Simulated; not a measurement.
# Si3N2: a trial structure relaxed

Where does Si3N2 go from the start given, anti-tetradymite type (R-3m, No. 166)?

Program: an electronic-structure code. Level of theory: DFT PBE, scalar-relativistic, plane waves, PAW. These are calculated values, not measurements.

4 further runs of the same task are left out: 1 that didn't finish, 3 set aside as unsound or not needed.

## (1) The structure to begin with

The structure is trigonal, space group R-3m (No. 166). Conventional cell: a = 3.097 Å, b = 3.097 Å, c = 21.532 Å, α = 90.00°, β = 90.00°, γ = 120.00°. Si (site symmetry -3m) is surrounded by 6 N at 2.29 Å. Si (site symmetry 3m) is surrounded by 3 N at 2.17 Å. Around N (site symmetry 3m) lie 6 Si at 2.17 to 2.29 Å.

As a file:

```cif
data_structure
_symmetry_space_group_name_H-M 'P 1'
_symmetry_Int_Tables_number 1
_cell_length_a 7.3968
_cell_length_b 7.3968
_cell_length_c 7.3968
_cell_angle_alpha 24.166
_cell_angle_beta 24.166
_cell_angle_gamma 24.166
_cell_volume 59.61
loop_
_atom_site_label
_atom_site_type_symbol
_atom_site_fract_x
_atom_site_fract_y
_atom_site_fract_z
_atom_site_occupancy
Si1 Si 0.00000 0.00000 0.00000 1
Si2 Si 0.20950 0.20950 0.20950 1
Si3 Si 0.79050 0.79050 0.79050 1
N1 N 0.40000 0.40000 0.40000 1
N2 N 0.60000 0.60000 0.60000 1
```

## (2) A first look at the start

The input, input.yaml:

```yaml
crystal:
  lattice:
    - [1.5483729719, 0.8939535521, 7.1774941455]
    - [-1.5483729719, 0.8939535521, 7.1774941455]
    - [0.0, -1.7879071042, 7.1774941455]
  atoms:
    - { symbol: Si, position: [0.0, 0.0, 0.0] }
    - { symbol: Si, position: [0.2095, 0.2095, 0.2095] }
    - { symbol: Si, position: [0.7905, 0.7905, 0.7905] }
    - { symbol: "N", position: [0.4, 0.4, 0.4] }
    - { symbol: "N", position: [0.6, 0.6, 0.6] }
basis:
  ecutwfc: 420
kpoints:
  mp_grid: { grid: [6, 6, 6] }
hamiltonian:
  xc: pbe
scf:
  occupations: { method: gaussian, width: 0.1 }
  lower_state_search: "off"
output:
  forces: true
  stress: true
  eigenvalues: true
```

Run with:

```console
> dft run input.yaml --threads 1 --pin off --max-ram 2560MiB --backend cpu --events-out ev --progress --plain --runs-dir out
```

What it wrote, cut to the lines that bear on the results:

```text
Warning: RAYON_NUM_THREADS=1 ignored (pool sized by the plan → 1); use --threads N
[...]
Pseudopotentials: kind: paw
Pseudopotential: Si, paw, valence charge 4, recommended cutoff 420 eV (normal), Si.paw
Pseudopotential: N, paw, valence charge 5, recommended cutoff 420 eV (normal), N.paw
Functional definition: PBE
[...]
Crystal: 5 atoms, lattice volume = 59.609 Å³
Basis set: ecut = 420 eV, 1175 PW (Γ), FFT grids on a1−a3, a2−a3, a3, exchange–correlation on 48×48×100 points (8 copies of the dense FFT grid, shifted against one another)
Bands: 16, of which v1, the nominal top of the filled ones, is band 11 counted from 1 (10 counted from 0)
Symmetry: 12 space group operations
[...]
Entropy (-TS):   -0.005616 eV (-1.123 meV/atom)
Fermi energy:    10.380469 eV
[...]
--- Forces (eV/Å), atoms counted from 1 ---
  atom   1  Si     0.00000000     0.00000000     0.00000000
  atom   2  Si     0.00000000    -0.00000000     0.89332708
  atom   3  Si    -0.00000000     0.00000000    -0.89332708
  atom   4  N     -0.00000000    -0.00000000     1.28217869
  atom   5  N      0.00000000     0.00000000    -1.28217869
[...]
--- Stress (GPa, compression-positive) ---
      -13.032282      -0.000000       0.000000
       -0.000000     -13.032282       0.000000
       -0.000000       0.000000     -16.008676
  P = ⅓ Tr σ = -14.0244 GPa (-140.244 kbar)
--- Band table (eV; the first three rows and the last of 32) ---
  k-point 0: bands = ["-7.4576", "-6.3883", "-1.9358", "2.9844", "3.7312", "7.5426", "7.5426", "7.6082", "7.6082", "10.3104", "10.3644", "14.2515", "14.2515", "14.3004", "14.4180", "15.0780"]
[...]
```

Wall time 1.7 s (1 thread of Intel Xeon Platinum 8375C at 2.90GHz (Ice Lake), shared host); peak memory 0.37 GiB.

Read-out: pressure -14.0 GPa, largest force 1.28 eV/Å, gap on this mesh none (metal). With stress or forces this large, a rough relaxation on a coarse mesh goes ahead of the careful one.

[end of part 1 of 3]
